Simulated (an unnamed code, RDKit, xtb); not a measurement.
**C5H13BO: which of the isomers drawn lies lowest?**

A sample of isomers of C5H13BO is drawn. Aim: find which of them has the lowest free energy at 298.15 K, then its properties. The sample is small against all isomers, and the most stable one of this formula need not be in it.

Plan: many cheap relaxations first (GFN2-xTB), then density-functional screening, relaxation at PBE-D3(BJ)/def2-SVP, vibrations (at GFN2-xTB) and a final energy. The numbers are computed, not measured.

### Step 1. Possible bonding patterns

Isomers were taken from a list of plausible structures; this is a sample, not all of them. That gives 14 candidates.

| label | SMILES | spin |
| --- | --- | --- |
| c057 | CCB(C)COC | singlet |
| c143 | CB[C@H](C)COC | singlet |
| c342 | C[B@@H-]1[C@H](C)C[O+]1C | singlet |
| c360 | BO[C@H](C)C(C)C | singlet |
| c417 | [BH3-][O+]1CCC[C@@H]1C | singlet |
| c506 | BOCCCCC | singlet |
| c525 | CCOBC(C)C | singlet |
| c557 | C[O+](C)[BH2-]C1CC1 | singlet |
| c573 | BCCCCOC | singlet |
| c689 | [BH3-][O+](C)CC(=C)C | singlet |
| c810 | COB(C)C(C)C | singlet |
| c856 | COBCC(C)C | singlet |
| c969 | CB(C)CCCO | singlet |
| c980 | [BH3-][O+]1CC[C@H](C)C1 | singlet |

Candidates are built by distance geometry, with a force field where one applies, in up to four conformers (letters a to d).

### Step 2. Search with GFN2-xTB

All 50 starts are relaxed the same way. One of them, c506a (taken from a list of plausible isomers, embedded by distance geometry and UFF), in full:

File start.xyz:

```xyz
20
c506a
C      1.233340     0.715409    -0.104121
C     -0.198786     1.181101    -0.335198
C     -1.268944     0.194144     0.185749
C     -2.665357     0.721000    -0.050910
C     -3.708618    -0.300864     0.472686
B      2.857336    -0.922727    -0.551061
O      1.459629    -0.444591    -0.835938
H      3.051746    -1.655600     0.301813
H      3.718433    -0.506753    -1.261376
H      1.324402     0.496246     1.058595
H      1.891346     1.540260    -0.379927
H     -0.349176     2.180530     0.206826
H     -0.377201     1.361406    -1.404335
H     -1.122334    -0.766527    -0.337422
H     -1.074157     0.034058     1.251399
H     -2.805883     0.916717    -1.115953
H     -2.796564     1.686193     0.503370
H     -3.628022    -1.224850    -0.048517
H     -3.603441    -0.451210     1.525355
H     -4.723055     0.098362     0.275875
```

The run is started by

```sh
$ xtb start.xyz --gfn 2 --opt
```

Log, shortened:

```text
* xtb version 6.7.1
[...]
          :  # basis functions                  41          :
[...]
          :  # electrons                        42          :
[...]
          :  Hamiltonian                  GFN2-xTB          :
[...]
          :  net charge                          0          :
          :  unpaired electrons                  0          :
[...]
   *** convergence criteria satisfied after 11 iterations ***
[...]
   *** GEOMETRY OPTIMIZATION CONVERGED AFTER 40 ITERATIONS ***
[...]
   *** convergence criteria satisfied after 3 iterations ***
[...]
         ::                     SUMMARY                     ::
         :::::::::::::::::::::::::::::::::::::::::::::::::::::
         :: total energy             -22.682864326856 Eh    ::
         :: gradient norm              0.000519679221 Eh/a0 ::
         :: HOMO-LUMO gap              5.830354381558 eV    ::
         ::.................................................::
         :: SCC energy               -22.968192142975 Eh    ::
         :: -> isotropic ES            0.038167202679 Eh    ::
         :: -> anisotropic ES          0.007777547337 Eh    ::
         :: -> anisotropic XC          0.008258284029 Eh    ::
         :: -> dispersion             -0.011289854400 Eh    ::
         :: repulsion energy           0.285327816118 Eh    ::
         :: add. restraining           0.000000000000 Eh    ::
         :: total charge              -0.000000000000 e     ::
         :::::::::::::::::::::::::::::::::::::::::::::::::::::
[...]
        21        2.0000           -0.4062934             -11.0558 (HOMO)
        22                         -0.1920318              -5.2255 (LUMO)
[...]
     #   Z          covCN         q      C6AA      α(0)
     1   6          3.692     0.073    19.531     6.324
     2   6          3.801    -0.065    21.751     6.640
     3   6          3.803    -0.058    21.617     6.619
     4   6          3.801    -0.054    21.540     6.608
     5   6          3.752    -0.103    22.535     6.770
     6   5          2.679     0.317    16.903     6.909
     7   8          1.639    -0.287    18.796     5.852
     8   1          0.934    -0.125     6.508     3.989
     9   1          0.938    -0.096     5.431     3.643
    10   1          0.924     0.031     2.567     2.505
    11   1          0.924     0.043     2.416     2.431
    12   1          0.924     0.038     2.474     2.460
    13   1          0.924     0.049     2.329     2.387
    14   1          0.924     0.037     2.490     2.467
[...]
     #   Z sym  total        # sym  WBO       # sym  WBO       # sym  WBO
 ---------------------------------------------------------------------------
     1   6      3.947 --     2      0.994     7      0.969    10      0.969
                            11      0.968
     2   6      3.995 --     3      1.009     1      0.994    12      0.975
                            13      0.975
     3   6      3.996 --     2      1.009     4      1.007    15      0.977
                            14      0.976
     4   6      3.998 --     5      1.019     3      1.007    17      0.979
                            16      0.978
     5   6      3.997 --     4      1.019    19      0.988    18      0.988
                            20      0.987
     6   5      3.317 --     7      1.354     9      0.958     8      0.958
     7   8      2.381 --     6      1.354     1      0.969
     8   1      0.984 --     6      0.958
[...]
molecular dipole:
                 x           y           z       tot (Debye)
 q only:       -0.360       0.402       0.285
   full:       -0.348       0.551       0.379       1.915
molecular quadrupole (traceless):
[...]
          | TOTAL ENERGY              -22.682864326856 Eh   |
          | GRADIENT NORM               0.000519679221 Eh/α |
          | HOMO-LUMO GAP               5.830354381558 eV   |
           -------------------------------------------------
[...]
```

### Step 3. Distinct minima at GFN2-xTB

50 of the 50 relaxations converged; 3 ended on a minimum already found. 47 distinct structures remain, the lowest 22 here:

```
label  start             SMILES after     spin  energy (kcal/mol)
c360b  drawn          BO[C@H](C)C(C)C  singlet                0.0
c360a  drawn          BO[C@H](C)C(C)C  singlet                0.1
c360c  drawn          BO[C@H](C)C(C)C  singlet                0.4
c506a  drawn                  BOCCCCC  singlet                3.2
c506c  drawn                  BOCCCCC  singlet                3.7
c506b  drawn                  BOCCCCC  singlet                3.8
c506d  drawn                  BOCCCCC  singlet                3.8
c856b  drawn                COBCC(C)C  singlet                9.2
c856c  drawn                COBCC(C)C  singlet                9.3
c856a  drawn                COBCC(C)C  singlet                9.6
c525a  drawn                CCOBC(C)C  singlet               10.0
c525b  drawn                CCOBC(C)C  singlet               10.0
c856d  drawn                COBCC(C)C  singlet               10.0
c525c  drawn                CCOBC(C)C  singlet               10.1
c525d  drawn                CCOBC(C)C  singlet               10.4
c810b  drawn              COB(C)C(C)C  singlet               15.3
c810a  drawn              COB(C)C(C)C  singlet               15.5
c417a  drawn   [BH3-][O+]1CCC[C@@H]1C  singlet               26.0
c417b  drawn   [BH3-][O+]1CCC[C@@H]1C  singlet               26.9
c980b  drawn  [BH3-][O+]1CC[C@H](C)C1  singlet               27.4
c980a  drawn  [BH3-][O+]1CC[C@H](C)C1  singlet               27.4
c980d  drawn  [BH3-][O+]1CC[C@H](C)C1  singlet               28.1
```

### Step 4. Second filter: single points

A choice of the minima (the low ones first, few conformers of a pattern, up to a cap) and the lowest that fell apart get a single point at r2SCAN-D4/def2-SVP on the tight-binding geometry, and one at HF/STO-3G for comparison. The lowest singlets are also tried as triplets at the same geometry (label ending in t). Within 30 kcal/mol but not screened, among others: c360c, c506b, c506d, c856a, c856d, c525c, c525d, c980d, c980c, c417c. The first, c360b:

File input.yaml:

```yaml
basis:
  gaussian: {orbitals: def2-SVP}
crystal:
  periodic: [false, false, false]
  atoms:
    - symbol: C
      position_ang: [-0.610935, -0.738004, -1.405169]
    - symbol: C
      position_ang: [-1.244853, 0.341865, -2.281864]
    - symbol: C
      position_ang: [0.026082, -0.174735, -0.119581]
    - symbol: C
      position_ang: [0.587296, -1.315965, 0.727698]
    - symbol: C
      position_ang: [-0.974645, 0.637637, 0.699314]
    - symbol: B
      position_ang: [0.415805, -2.641906, -2.510002]
    - symbol: O
      position_ang: [0.403446, -1.369179, -2.165908]
    - symbol: H
      position_ang: [1.340719, -2.986596, -3.143838]
    - symbol: H
      position_ang: [-0.444384, -3.395107, -2.201453]
    - symbol: H
      position_ang: [-1.378098, -1.478916, -1.130782]
    - symbol: H
      position_ang: [-2.134776, 0.747856, -1.811285]
    - symbol: H
      position_ang: [-0.532887, 1.143039, -2.463841]
    - symbol: H
      position_ang: [-1.524921, -0.094218, -3.238487]
    - symbol: H
      position_ang: [0.854074, 0.474673, -0.423638]
    - symbol: H
      position_ang: [1.279826, -1.920228, 0.146351]
    - symbol: H
      position_ang: [-0.218893, -1.957207, 1.079975]
    - symbol: H
      position_ang: [1.115799, -0.920462, 1.592199]
    - symbol: H
      position_ang: [-1.268944, 1.546131, 0.181984]
    - symbol: H
      position_ang: [-1.865467, 0.047243, 0.904068]
    - symbol: H
      position_ang: [-0.527264, 0.920509, 1.649328]
hamiltonian: {xc: {name: r2SCAN}, dispersion: d4}
scf: {lower_state_search: off}
```

The run is started by

```sh
$ dft run input.yaml --threads 4 --pin off --max-ram 7830MiB --events-out events.jsonl --progress --plain --runs-dir runs
```

Log, shortened:

```text
Warning: RAYON_NUM_THREADS=4 ignored (pool sized by the plan → 4); use --threads N
Functional definition: r2SCAN
  name "r2SCAN"
[...]
1841 factors; their error is unknown
[...]
mean field -8110.53800082 eV, -298.0567740102 hartree, gradient 2.9e-6 eV, S^2 0.000000; 0 other end points of the search recorded, 0 dependent functions left out
reference -8110.53801350 eV, -298.0567744761 hartree; 28, 28 occupied and 135, 135 virtual orbitals, 1841 factors
Total energy: -8110.65792794 eV, -298.0611812503 hartree
Checks for a lower state left out: stability, starts, cluster_reference, orbital_swaps, neighbouring_geometries, increment
```

Wall time 2.5 s (4 threads of Arm Neoverse V1, shared host); peak memory 0.22 GiB.

Relative energies in kcal/mol, each column from its lowest structure that stays in one piece:

```csv
label,SMILES,spin,GFN2-xTB,HF/STO-3G,r2SCAN-D4/def2-SVP
c810b,COB(C)C(C)C,singlet,15.3,0.0,0.0
c810a,COB(C)C(C)C,singlet,15.5,1.5,0.8
c525b,CCOBC(C)C,singlet,10.0,5.7,8.2
c525a,CCOBC(C)C,singlet,10.0,5.5,8.2
c856c,COBCC(C)C,singlet,9.3,7.0,8.3
c856b,COBCC(C)C,singlet,9.2,6.9,8.7
c360a,BO[C@H](C)C(C)C,singlet,0.1,10.9,12.9
c360b,BO[C@H](C)C(C)C,singlet,0.0,11.1,13.0
c506a,BOCCCCC,singlet,3.2,12.3,17.3
c506c,BOCCCCC,singlet,3.7,13.3,17.9
c417a,[BH3-][O+]1CCC[C@@H]1C,singlet,26.0,26.5,50.2
c417b,[BH3-][O+]1CCC[C@@H]1C,singlet,26.9,27.6,51.8
c980a,[BH3-][O+]1CC[C@H](C)C1,singlet,27.4,28.9,54.0
c980b,[BH3-][O+]1CC[C@H](C)C1,singlet,27.4,29.2,54.1
c810bt,COB(C)C(C)C,triplet,–,–,131.0
c525bt,CCOBC(C)C,triplet,–,–,134.2
```

Measured from c810b, GFN2-xTB misplaces c980b by 42 kcal/mol against r2SCAN-D4/def2-SVP, so minima dropped on its energies alone could hide the lowest isomer.

### Step 5. Third filter: density-functional geometries

5 candidates are relaxed at PBE-D3(BJ)/def2-SVP (chosen among the lowest in one piece, one conformer a pattern). The first, c810b:

File input.yaml:

```yaml
crystal:
  periodic: [false, false, false]
  atoms:
    - {symbol: C, position_ang: [1.652114, -1.125173, 1.284160]}
    - {symbol: C, position_ang: [2.174456, -2.450211, -1.377310]}
    - {symbol: C, position_ang: [0.271870, -0.632543, -2.284798]}
    - {symbol: C, position_ang: [-0.402753, 0.690965, -1.917637]}
    - {symbol: C, position_ang: [-0.795874, -1.650241, -2.714277]}
    - {symbol: B, position_ang: [1.165690, -1.244614, -1.096992]}
    - {symbol: O, position_ang: [0.994866, -0.708586, 0.113768]}
    - {symbol: H, position_ang: [1.489974, -0.362956, 2.047845]}
    - {symbol: H, position_ang: [1.240134, -2.075786, 1.633291]}
    - {symbol: H, position_ang: [2.725025, -1.249968, 1.118542]}
    - {symbol: H, position_ang: [3.184864, -2.203220, -1.052434]}
    - {symbol: H, position_ang: [2.227919, -2.723195, -2.426946]}
    - {symbol: H, position_ang: [1.880529, -3.339318, -0.820082]}
    - {symbol: H, position_ang: [0.909841, -0.451901, -3.158489]}
    - {symbol: H, position_ang: [-1.007868, 1.060465, -2.744450]}
    - {symbol: H, position_ang: [-1.044354, 0.556248, -1.050895]}
    - {symbol: H, position_ang: [0.343559, 1.441892, -1.671459]}
    - {symbol: H, position_ang: [-0.336492, -2.586900, -3.020521]}
    - {symbol: H, position_ang: [-1.473509, -1.854894, -1.888317]}
    - {symbol: H, position_ang: [-1.380080, -1.263379, -3.547667]}
basis:
  gaussian: {orbitals: def2-SVP}
hamiltonian: {xc: {name: PBE}, dispersion: d3bj}
scf: {lower_state_search: off}
relax: {f_tol: 0.006}
```

The run is started by

```sh
$ dft run input.yaml --threads 4 --pin off --max-ram 7830MiB --events-out events.jsonl --progress --plain --runs-dir runs
```

Log, shortened:

```text
Warning: RAYON_NUM_THREADS=4 ignored (pool sized by the plan → 4); use --threads N
[...]
Functional definition: PBE
  name "PBE"
[...]
1841 factors; their error is unknown
[...]
mean field -8104.87703910 eV, -297.8487375040 hartree, gradient 3.2e-6 eV, S^2 0.000000; 0 other end points of the search recorded, 0 dependent functions left out
[...]
reference -8104.87707940 eV, -297.8487389848 hartree; 28, 28 occupied and 135, 135 virtual orbitals, 1841 factors
relax step   1: F+E_penalty+E_count = -8105.30613351 eV  Δ(F+E_penalty+E_count) = +0.000e0 eV  max|allowed force component| = 1.714e0 eV/Å  Δτ_max = 0.0000 Å  (19 SCF iters, accepted)
[...]
relax step   4: F+E_penalty+E_count = -8105.45821238 eV  Δ(F+E_penalty+E_count) = -1.165e-3 eV  max|allowed force component| = 6.196e-2 eV/Å  Δτ_max = 0.0215 Å  (20 SCF iters, accepted)
[...]
Atom 11 at     2.134734    -2.823341    -2.390112 Å, force    -0.000166     0.000009    -0.000537 eV/Å
Atom 12 at     1.829140    -3.330055    -0.697537 Å, force     0.000254    -0.000206    -0.000131 eV/Å
Atom 13 at     0.951852    -0.449750    -3.137172 Å, force     0.000640     0.000041    -0.000155 eV/Å
Atom 14 at    -1.008015     1.120077    -2.776896 Å, force    -0.000271     0.000254    -0.000221 eV/Å
Atom 15 at    -1.100000     0.605200    -1.063100 Å, force    -0.000389     0.000050     0.000276 eV/Å
Atom 16 at     0.330436     1.492749    -1.641999 Å, force     0.000034     0.000227     0.000258 eV/Å
Atom 17 at    -0.310777    -2.621249    -3.028329 Å, force     0.000143    -0.000162    -0.000194 eV/Å
Atom 18 at    -1.516647    -1.874178    -1.936985 Å, force    -0.000323    -0.000137     0.000042 eV/Å
Atom 19 at    -1.358533    -1.295666    -3.619354 Å, force    -0.000242     0.000033    -0.000421 eV/Å
Dipole moment:     0.215769    -0.177556     0.203166 e Å
Checks for a lower state left out: stability, starts, cluster_reference, orbital_swaps, neighbouring_geometries, increment
```

Run time: 25 s. Hardware: 4 threads of Arm Neoverse V1, shared host; peak memory 0.22 GiB.

Energy change by step (eV): 0.0000, -0.1337, -0.1509, -0.1521, -0.1526, -0.1528, -0.1535, -0.1538, -0.1541, -0.1542, -0.1544, -0.1545, -0.1546, -0.1546, -0.1546.

After the run. Some bond lengths: C3–C4 1.533 Å, C3–C5 1.545 Å, C2–B6 1.586 Å, C3–B6 1.592 Å, C1–O7 1.417 Å, B6–O7 1.371 Å, C1–H8 1.108 Å, C1–H9 1.112 Å, C1–H10 1.112 Å, C2–H11 1.112 Å, C2–H12 1.107 Å, C2–H13 1.112 Å, C3–H14 1.117 Å, C4–H15 1.111 Å, C4–H16 1.110 Å, C4–H17 1.109 Å. Some angles: C4–C3–C5 111.4°, C4–C3–B6 114.6°, C5–C3–B6 109.1°, C2–B6–C3 122.7°, C2–B6–O7 120.9°, C3–B6–O7 116.3°, C1–O7–B6 123.0°, C3–C4–H15 111.7°, C3–C4–H16 110.9°, C3–C4–H17 111.8°.

### Step 6. Ranking at PBE-D3(BJ)/def2-SVP

| label | spin | r2SCAN-D4/def2-SVP (kcal/mol) | PBE-D3(BJ)/def2-SVP, relaxed (kcal/mol) | time |
| --- | --- | --- | --- | --- |
| c810b | singlet | 0.0 | 0.0 | 25 s |
| c525b | singlet | 8.2 | 7.1 | 39 s |
| c856c | singlet | 8.3 | 7.8 | 20 s |
| c360a | singlet | 12.9 | 12.1 | 16 s |
| c506a | singlet | 17.3 | 15.8 | 21 s |

c810b: Some bond lengths: C3–C4 1.533 Å, C3–C5 1.545 Å, C2–B6 1.586 Å, C3–B6 1.592 Å, C1–O7 1.417 Å, B6–O7 1.371 Å, C1–H8 1.108 Å, C1–H9 1.112 Å, C1–H10 1.112 Å, C2–H11 1.112 Å, C2–H12 1.107 Å, C2–H13 1.112 Å, C3–H14 1.117 Å, C4–H15 1.111 Å, C4–H16 1.110 Å, C4–H17 1.109 Å. Some angles: C4–C3–C5 111.4°, C4–C3–B6 114.6°, C5–C3–B6 109.1°, C2–B6–C3 122.7°, C2–B6–O7 120.9°, C3–B6–O7 116.3°, C1–O7–B6 123.0°, C3–C4–H15 111.7°, C3–C4–H16 110.9°, C3–C4–H17 111.8°.

c525b: Some bond lengths: C1–C2 1.520 Å, C3–C4 1.540 Å, C3–C5 1.542 Å, C3–B6 1.580 Å, C2–O7 1.430 Å, B6–O7 1.357 Å, C1–H8 1.109 Å, C1–H9 1.108 Å, C1–H10 1.109 Å, C2–H11 1.111 Å, C2–H12 1.113 Å, B6–H13 1.230 Å, C3–H14 1.113 Å, C4–H15 1.111 Å, C4–H16 1.111 Å, C4–H17 1.110 Å. Some angles: C1–C2–O7 110.6°, C4–C3–C5 110.9°, C4–C3–B6 110.7°, C5–C3–B6 109.2°, C3–B6–O7 120.0°, C2–O7–B6 122.6°, C1–C2–H11 110.5°, C1–C2–H12 111.0°, O7–C2–H11 107.0°, O7–C2–H12 109.8°.

c856c: Some bond lengths: C2–C3 1.540 Å, C3–C4 1.534 Å, C3–C5 1.535 Å, C2–B6 1.573 Å, C1–O7 1.418 Å, B6–O7 1.359 Å, C1–H8 1.110 Å, C1–H9 1.112 Å, C1–H10 1.110 Å, B6–H11 1.229 Å, C2–H12 1.116 Å, C2–H13 1.118 Å, C3–H14 1.114 Å, C4–H15 1.110 Å, C4–H16 1.110 Å, C4–H17 1.112 Å. Some angles: C2–C3–C4 111.5°, C2–C3–C5 111.2°, C4–C3–C5 110.9°, C3–C2–B6 118.6°, C2–B6–O7 119.9°, C1–O7–B6 123.0°, C2–C3–H14 107.6°, C4–C3–H14 108.0°, C5–C3–H14 107.4°, C3–C2–H12 110.3°.

c360a: Some bond lengths: C1–C2 1.524 Å, C1–C3 1.544 Å, C3–C4 1.534 Å, C3–C5 1.533 Å, C1–O7 1.443 Å, B6–O7 1.348 Å, B6–H8 1.224 Å, B6–H9 1.218 Å, C1–H10 1.115 Å, C2–H11 1.107 Å, C2–H12 1.108 Å, C2–H13 1.108 Å, C3–H14 1.114 Å, C4–H15 1.108 Å, C4–H16 1.108 Å, C4–H17 1.109 Å. Some angles: C2–C1–C3 114.6°, C2–C1–O7 108.2°, C3–C1–O7 109.0°, C1–C3–C4 112.9°, C1–C3–C5 110.9°, C4–C3–C5 111.2°, C1–O7–B6 122.8°, C1–C2–H11 111.1°, C1–C2–H12 110.5°, C1–C2–H13 110.5°.

### Step 7. Are they minima? Harmonic frequencies

The lowest few in one piece go on as finalists (c360a, c506a drop out). In this search the thermal terms come from GFN2-xTB at its own nearest minimum. The first, c810b:

File start.xyz:

```xyz
20
c810b
C      1.706627    -1.128304     1.268748
C      2.112954    -2.468590    -1.341615
C      0.255827    -0.611801    -2.278587
C     -0.413420     0.721727    -1.927135
C     -0.781602    -1.658290    -2.741713
B      1.142202    -1.235956    -1.113115
O      1.009137    -0.663678     0.125592
H      1.420005    -0.495987     2.132336
H      1.452861    -2.184239     1.506529
H      2.808375    -1.062145     1.135249
H      3.154752    -2.209839    -1.049474
H      2.134734    -2.823341    -2.390112
H      1.829140    -3.330055    -0.697537
H      0.951852    -0.449750    -3.137172
H     -1.008015     1.120077    -2.776896
H     -1.100000     0.605200    -1.063100
H      0.330436     1.492749    -1.641999
H     -0.310777    -2.621249    -3.028329
H     -1.516647    -1.874178    -1.936985
H     -1.358533    -1.295666    -3.619354
```

The run is started by

```sh
$ xtb start.xyz --gfn 2 --ohess tight
```

Log, shortened:

```text
* xtb version 6.7.1
[...]
          :  # basis functions                  41          :
[...]
          :  # electrons                        42          :
[...]
          :  Hamiltonian                  GFN2-xTB          :
[...]
          :  net charge                          0          :
          :  unpaired electrons                  0          :
[...]
   *** convergence criteria satisfied after 12 iterations ***
[...]
   *** GEOMETRY OPTIMIZATION CONVERGED AFTER 8 ITERATIONS ***
[...]
   *** convergence criteria satisfied after 3 iterations ***
[...]
         ::                     SUMMARY                     ::
         :::::::::::::::::::::::::::::::::::::::::::::::::::::
         :: total energy             -22.663621467141 Eh    ::
         :: gradient norm              0.000244496349 Eh/a0 ::
         :: HOMO-LUMO gap              5.460162353609 eV    ::
         ::.................................................::
         :: SCC energy               -22.954497538203 Eh    ::
         :: -> isotropic ES            0.041662131896 Eh    ::
         :: -> anisotropic ES          0.008438610788 Eh    ::
         :: -> anisotropic XC          0.008547650111 Eh    ::
         :: -> dispersion             -0.011389622440 Eh    ::
         :: repulsion energy           0.290876071062 Eh    ::
         :: add. restraining           0.000000000000 Eh    ::
         :: total charge              -0.000000000000 e     ::
         :::::::::::::::::::::::::::::::::::::::::::::::::::::
[...]
        21        2.0000           -0.3780971             -10.2885 (HOMO)
        22                         -0.1774401              -4.8284 (LUMO)
[...]
molecular dipole:
                 x           y           z       tot (Debye)
 q only:        0.277      -0.184       0.391
   full:        0.379      -0.295       0.484       1.734
molecular quadrupole (traceless):
[...]
          | TOTAL ENERGY              -22.663621467144 Eh   |
          | TOTAL ENTHALPY            -22.477509435090 Eh   |
          | TOTAL FREE ENERGY         -22.523909248613 Eh   |
          | GRADIENT NORM               0.000244506662 Eh/α |
[...]
```

Hardware: 4 threads of Arm Neoverse V1, shared host.

### Step 8. Thermal terms of the finalists

As xtb prints them, at 298.15 K, with its own treatment of low modes:

```csv
label,SMILES,spin,lowest mode (cm⁻¹),zero-point (kcal/mol),G − E (kcal/mol)
c810b,COB(C)C(C)C,singlet,29,109.7,87.7
c525b,CCOBC(C)C,singlet,17,109.7,87.8
c856c,COBCC(C)C,singlet,48,109.5,87.9
```

[end of part 1 of 2]
